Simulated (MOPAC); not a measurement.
# CH2F2OTe (SMILES OC(F)(F)[TeH]) at 5 levels

Aim: a comparison of 5 runs (AM1, MNDO, PM6, PM6-D3H4, PM7) of CH2F2OTe. 

Program for the calculation: MOPAC 23.2.5.

5 further runs of the same task are left out: 1 that didn't finish, 4 set aside as unsound or not needed.

### 1 The structure to begin with

CH2F2OTe has 7 atoms, charge 0, and is taken as a singlet. As SMILES, `OC(F)(F)[TeH]`. Geometry: a GFN2-xTB relaxation, a rough one for these elements and not checked as a minimum. This is one conformer, not always the lowest.

Bond lengths: O1–C2 1.332 Å, C2–F3 1.368 Å, C2–F4 1.365 Å, C2–Te5 2.168 Å, O1–H6 0.972 Å, Te5–H7 1.634 Å. Angles: O1–C2–F3 111.0°, O1–C2–F4 111.7°, O1–C2–Te5 109.7°, F3–C2–F4 103.4°, F3–C2–Te5 111.7°, F4–C2–Te5 109.1°, C2–O1–H6 112.0°, C2–Te5–H7 89.2°.

### 2 Energy and gradient at AM1 (run 1)

The input, calc.mop:

```
AM1 DISP GRADIENTS BONDS 1SCF AUX(PRECISION=6) THREADS=1
gradient of CH2F2OTe

O 0.404070 1 0.520450 1 0.945970 1
C 0.091250 1 -0.409070 1 0.044110 1
F -1.081560 1 -1.033670 1 0.370170 1
F 0.999750 1 -1.428000 1 0.032690 1
Te 0.002470 1 0.486250 1 -1.928850 1
H 0.464810 1 0.151860 1 1.842890 1
H -0.880790 1 1.712170 1 -1.306980 1
```

Started as:

```sh
$ mopac calc.mop
```

calc.out:

```text
MOPAC v23.2.5
AM1 CALCULATION RESULTS
[...]
           Empirical Formula: C H2 O F2 Te  =     7 atoms
      MOLECULAR POINT GROUP   :   C1
[...]
     SCF FIELD WAS ACHIEVED
[...]
                              SUM =       -146.91200 KCAL/MOL = FINAL HEAT OF FORMATION
          TOTAL ENERGY            =      -1589.07198 EV
          ELECTRONIC ENERGY       =      -4051.08269 EV
          CORE-CORE REPULSION     =       2462.01070 EV
          COSMO AREA              =        119.77 SQUARE ANGSTROMS
          COSMO VOLUME            =        110.20 CUBIC ANGSTROMS
          GRADIENT NORM           =        136.95878          =       51.76556 PER ATOM
          IONIZATION POTENTIAL    =          7.519296 EV
          HOMO LUMO ENERGIES (EV) =         -7.519 -1.278
          NO. OF FILLED LEVELS    =         16
          MOLECULAR WEIGHT        =        195.6230         POINT GROUP:  C1
[...]
                             CARTESIAN COORDINATES
   1    O        0.404070000     0.520450000     0.945970000
   2    C        0.091250000    -0.409070000     0.044110000
   3    F       -1.081560000    -1.033670000     0.370170000
   4    F        0.999750000    -1.428000000     0.032690000
   5   Te        0.002470000     0.486250000    -1.928850000
   6    H        0.464810000     0.151860000     1.842890000
   7    H       -0.880790000     1.712170000    -1.306980000
           Empirical Formula: C H2 O F2 Te  =     7 atoms
      MOLECULAR POINT GROUP   :   C1
[...]
              NET ATOMIC CHARGES AND DIPOLE CONTRIBUTIONS
  ATOM NO.   TYPE          CHARGE      No. of ELECS.   s-Pop       p-Pop
    1          O          -0.333670        6.3337     1.85777     4.47590
    2          C           0.188346        3.8117     1.25930     2.55235
    3          F          -0.190750        7.1907     1.92324     5.26751
    4          F          -0.188157        7.1882     1.92201     5.26615
    5         Te           0.360389        5.6396     1.93686     3.70275
    6          H           0.224547        0.7755     0.77545
    7          H          -0.060706        1.0607     1.06071
 DIPOLE           X         Y         Z       TOTAL
 POINT-CHG.     0.285     1.540    -2.815     3.221
 HYBRID        -0.706    -0.006     2.479     2.577
 SUM           -0.422     1.534    -0.336     1.626
[...]
 * JOB ENDED NORMALLY *
[...]
```

Wall time 0.02 s (1 thread of Intel Xeon 6975P-C (Granite Rapids), shared host).

### 3 Energy and forces at MNDO (run 2)

The input, ch2f2ote.mop:

```
MNDO 1SCF BONDS DISP GRADIENTS AUX(PRECISION=6) THREADS=1
CH2F2OTe

O 0.404070 1 0.520450 1 0.945970 1
C 0.091250 1 -0.409070 1 0.044110 1
F -1.081560 1 -1.033670 1 0.370170 1
F 0.999750 1 -1.428000 1 0.032690 1
Te 0.002470 1 0.486250 1 -1.928850 1
H 0.464810 1 0.151860 1 1.842890 1
H -0.880790 1 1.712170 1 -1.306980 1
```

Started as:

```sh
$ mopac ch2f2ote.mop
```

ch2f2ote.out:

```text
MOPAC v23.2.5
MNDO CALCULATION RESULTS
[...]
           Empirical Formula: C H2 O F2 Te  =     7 atoms
      MOLECULAR POINT GROUP   :   C1
[...]
     SCF FIELD WAS ACHIEVED
[...]
                              SUM =       -135.72406 KCAL/MOL = FINAL HEAT OF FORMATION
          TOTAL ENERGY            =      -1672.85111 EV
          ELECTRONIC ENERGY       =      -4141.66167 EV
          CORE-CORE REPULSION     =       2468.81057 EV
          COSMO AREA              =        119.77 SQUARE ANGSTROMS
          COSMO VOLUME            =        110.20 CUBIC ANGSTROMS
          GRADIENT NORM           =        132.99499          =       50.26738 PER ATOM
          IONIZATION POTENTIAL    =          9.661610 EV
          HOMO LUMO ENERGIES (EV) =         -9.662 -3.080
          NO. OF FILLED LEVELS    =         16
          MOLECULAR WEIGHT        =        195.6230         POINT GROUP:  C1
[...]
                             CARTESIAN COORDINATES
   1    O        0.404070000     0.520450000     0.945970000
   2    C        0.091250000    -0.409070000     0.044110000
   3    F       -1.081560000    -1.033670000     0.370170000
   4    F        0.999750000    -1.428000000     0.032690000
   5   Te        0.002470000     0.486250000    -1.928850000
   6    H        0.464810000     0.151860000     1.842890000
   7    H       -0.880790000     1.712170000    -1.306980000
           Empirical Formula: C H2 O F2 Te  =     7 atoms
      MOLECULAR POINT GROUP   :   C1
[...]
              NET ATOMIC CHARGES AND DIPOLE CONTRIBUTIONS
  ATOM NO.   TYPE          CHARGE      No. of ELECS.   s-Pop       p-Pop
    1          O          -0.300310        6.3003     1.82010     4.48021
    2          C           0.374669        3.6253     1.20349     2.42185
    3          F          -0.246111        7.2461     1.89740     5.34871
    4          F          -0.245981        7.2460     1.89520     5.35078
    5         Te           0.198390        5.8016     1.98274     3.81887
    6          H           0.202743        0.7973     0.79726
    7          H           0.016601        0.9834     0.98340
 DIPOLE           X         Y         Z       TOTAL
 POINT-CHG.     0.063     2.170    -1.909     2.891
 HYBRID        -0.234    -0.330     1.234     1.299
 SUM           -0.171     1.840    -0.675     1.968
[...]
 * JOB ENDED NORMALLY *
[...]
```

Wall time 0.02 s (1 thread of Intel Xeon 6975P-C (Granite Rapids), shared host).

### 4 Energy and forces at PM6 (run 3)

The input, calc.mop:

```
PM6 1SCF BONDS GRADIENTS DISP AUX(PRECISION=6) THREADS=1
CH2F2OTe, PM6

O      0.404070 1     0.520450 1     0.945970 1
C      0.091250 1    -0.409070 1     0.044110 1
F     -1.081560 1    -1.033670 1     0.370170 1
F      0.999750 1    -1.428000 1     0.032690 1
Te     0.002470 1     0.486250 1    -1.928850 1
H      0.464810 1     0.151860 1     1.842890 1
H     -0.880790 1     1.712170 1    -1.306980 1
```

Started as:

```sh
$ mopac calc.mop
```

calc.out:

```text
MOPAC v23.2.5
PM6 CALCULATION RESULTS
[...]
           Empirical Formula: C H2 O F2 Te  =     7 atoms
      MOLECULAR POINT GROUP   :   C1
[...]
     SCF FIELD WAS ACHIEVED
[...]
                              SUM =       -151.45752 KCAL/MOL = FINAL HEAT OF FORMATION
          TOTAL ENERGY            =      -1686.52397 EV
          ELECTRONIC ENERGY       =      -4112.19228 EV
          CORE-CORE REPULSION     =       2425.66831 EV
          COSMO AREA              =        119.77 SQUARE ANGSTROMS
          COSMO VOLUME            =        110.20 CUBIC ANGSTROMS
          GRADIENT NORM           =         98.32585          =       37.16368 PER ATOM
          IONIZATION POTENTIAL    =          9.166496 EV
          HOMO LUMO ENERGIES (EV) =         -9.166 -1.013
          NO. OF FILLED LEVELS    =         16
          MOLECULAR WEIGHT        =        195.6230         POINT GROUP:  C1
[...]
                             CARTESIAN COORDINATES
   1    O        0.404070000     0.520450000     0.945970000
   2    C        0.091250000    -0.409070000     0.044110000
   3    F       -1.081560000    -1.033670000     0.370170000
   4    F        0.999750000    -1.428000000     0.032690000
   5   Te        0.002470000     0.486250000    -1.928850000
   6    H        0.464810000     0.151860000     1.842890000
   7    H       -0.880790000     1.712170000    -1.306980000
           Empirical Formula: C H2 O F2 Te  =     7 atoms
      MOLECULAR POINT GROUP   :   C1
[...]
              NET ATOMIC CHARGES AND DIPOLE CONTRIBUTIONS
  ATOM NO.   TYPE          CHARGE      No. of ELECS.   s-Pop       p-Pop
    1          O          -0.496661        6.4967     1.79050     4.70616
    2          C           0.401258        3.5987     1.17461     2.42413
    3          F          -0.234461        7.2345     1.97366     5.26080
    4          F          -0.222773        7.2228     1.97288     5.24990
    5         Te           0.059694        5.9403     1.93552     4.00478
    6          H           0.328022        0.6720     0.67198
    7          H           0.164921        0.8351     0.83508
 DIPOLE           X         Y         Z       TOTAL
 POINT-CHG.    -0.604     2.397    -1.308     2.797
 HYBRID        -0.389     0.084     1.600     1.649
 SUM           -0.993     2.481     0.292     2.688
[...]
 * JOB ENDED NORMALLY *
[...]
```

Run time: 0.02 s. Hardware: 1 thread of Intel Xeon 6975P-C (Granite Rapids), shared host.

Run 4 isn't shown in full; the table further down has it.

### 5 Energy and forces at PM7 (run 5)

The input, job.mop:

```
PM7 1SCF DISP GRADIENTS BONDS AUX(PRECISION=9) THREADS=1
CH2F2OTe, PM7

O 0.404070 1 0.520450 1 0.945970 1
C 0.091250 1 -0.409070 1 0.044110 1
F -1.081560 1 -1.033670 1 0.370170 1
F 0.999750 1 -1.428000 1 0.032690 1
Te 0.002470 1 0.486250 1 -1.928850 1
H 0.464810 1 0.151860 1 1.842890 1
H -0.880790 1 1.712170 1 -1.306980 1
```

Started as:

```sh
$ mopac job.mop
```

job.out:

```text
MOPAC v23.2.5
PM7 CALCULATION RESULTS
[...]
           Empirical Formula: C H2 O F2 Te  =     7 atoms
      MOLECULAR POINT GROUP   :   C1
[...]
     SCF FIELD WAS ACHIEVED
[...]
                              SUM =       -130.62910 KCAL/MOL = FINAL HEAT OF FORMATION
          TOTAL ENERGY            =      -1633.75438 EV
          ELECTRONIC ENERGY       =      -4173.30395 EV
          CORE-CORE REPULSION     =       2539.54957 EV
          COSMO AREA              =        119.77 SQUARE ANGSTROMS
          COSMO VOLUME            =        110.20 CUBIC ANGSTROMS
          GRADIENT NORM           =        121.24457          =       45.82614 PER ATOM
          IONIZATION POTENTIAL    =          8.499993 EV
          HOMO LUMO ENERGIES (EV) =         -8.500  0.182
          NO. OF FILLED LEVELS    =         16
          MOLECULAR WEIGHT        =        195.6230         POINT GROUP:  C1
[...]
                             CARTESIAN COORDINATES
   1    O        0.404070000     0.520450000     0.945970000
   2    C        0.091250000    -0.409070000     0.044110000
   3    F       -1.081560000    -1.033670000     0.370170000
   4    F        0.999750000    -1.428000000     0.032690000
   5   Te        0.002470000     0.486250000    -1.928850000
   6    H        0.464810000     0.151860000     1.842890000
   7    H       -0.880790000     1.712170000    -1.306980000
           Empirical Formula: C H2 O F2 Te  =     7 atoms
      MOLECULAR POINT GROUP   :   C1
[...]
              NET ATOMIC CHARGES AND DIPOLE CONTRIBUTIONS
  ATOM NO.   TYPE          CHARGE      No. of ELECS.   s-Pop       p-Pop
    1          O          -0.538962        6.5390     1.82097     4.71800
    2          C           0.481904        3.5181     1.22621     2.29189
    3          F          -0.249492        7.2495     1.97226     5.27724
    4          F          -0.231581        7.2316     1.97190     5.25968
    5         Te           0.003224        5.9968     1.86219     4.13459
    6          H           0.360195        0.6398     0.63980
    7          H           0.174712        0.8253     0.82529
 DIPOLE           X         Y         Z       TOTAL
 POINT-CHG.    -0.586     2.240    -0.765     2.438
 HYBRID        -0.576     0.250     2.032     2.127
 SUM           -1.162     2.490     1.267     3.026
[...]
 * JOB ENDED NORMALLY *
[...]
```

Wall time 0.02 s (1 thread of Intel Xeon 6975P-C (Granite Rapids), shared host).

### 6 Overview of the runs

```csv
run,level,heat of formation (kcal/mol),dipole moment (D),HOMO energy (eV),LUMO energy (eV),wall time
1,AM1,-146.91,1.63,-7.52,-1.28,0.02 s
2,MNDO,-135.72,1.97,-9.66,-3.08,0.02 s
3,PM6,-151.46,2.69,-9.17,-1.01,0.02 s
4,PM6-D3H4,-151.79,2.69,-9.17,-1.01,0.04 s
5,PM7,-130.63,3.03,-8.50,0.18,0.02 s
```

### 7 Summary of results

```
                                        quantity            value
                             run 5: total energy     -60.03937 Eh
                            run 5: dipole moment           3.03 D
                              run 5: HOMO energy         -8.50 eV
                              run 5: LUMO energy          0.18 eV
                            run 5: HOMO–LUMO gap          8.68 eV
                        run 5: dispersion energy     -0.45 kJ/mol
run 5: heat of formation at this unrelaxed shape  -130.6 kcal/mol
                 run 5: largest force on an atom       3.274 eV/Å
```

**Reading.** The dipole moment (its size) runs from 1.63 D (AM1) to 3.03 D (PM7). The HOMO–LUMO gap runs from 6.24 eV (AM1) to 8.68 eV (PM7). Force-field and semi-empirical energies have zeros of their own, so their totals don't compare. All runs together took 0.12 s, the longest 0.04 s.
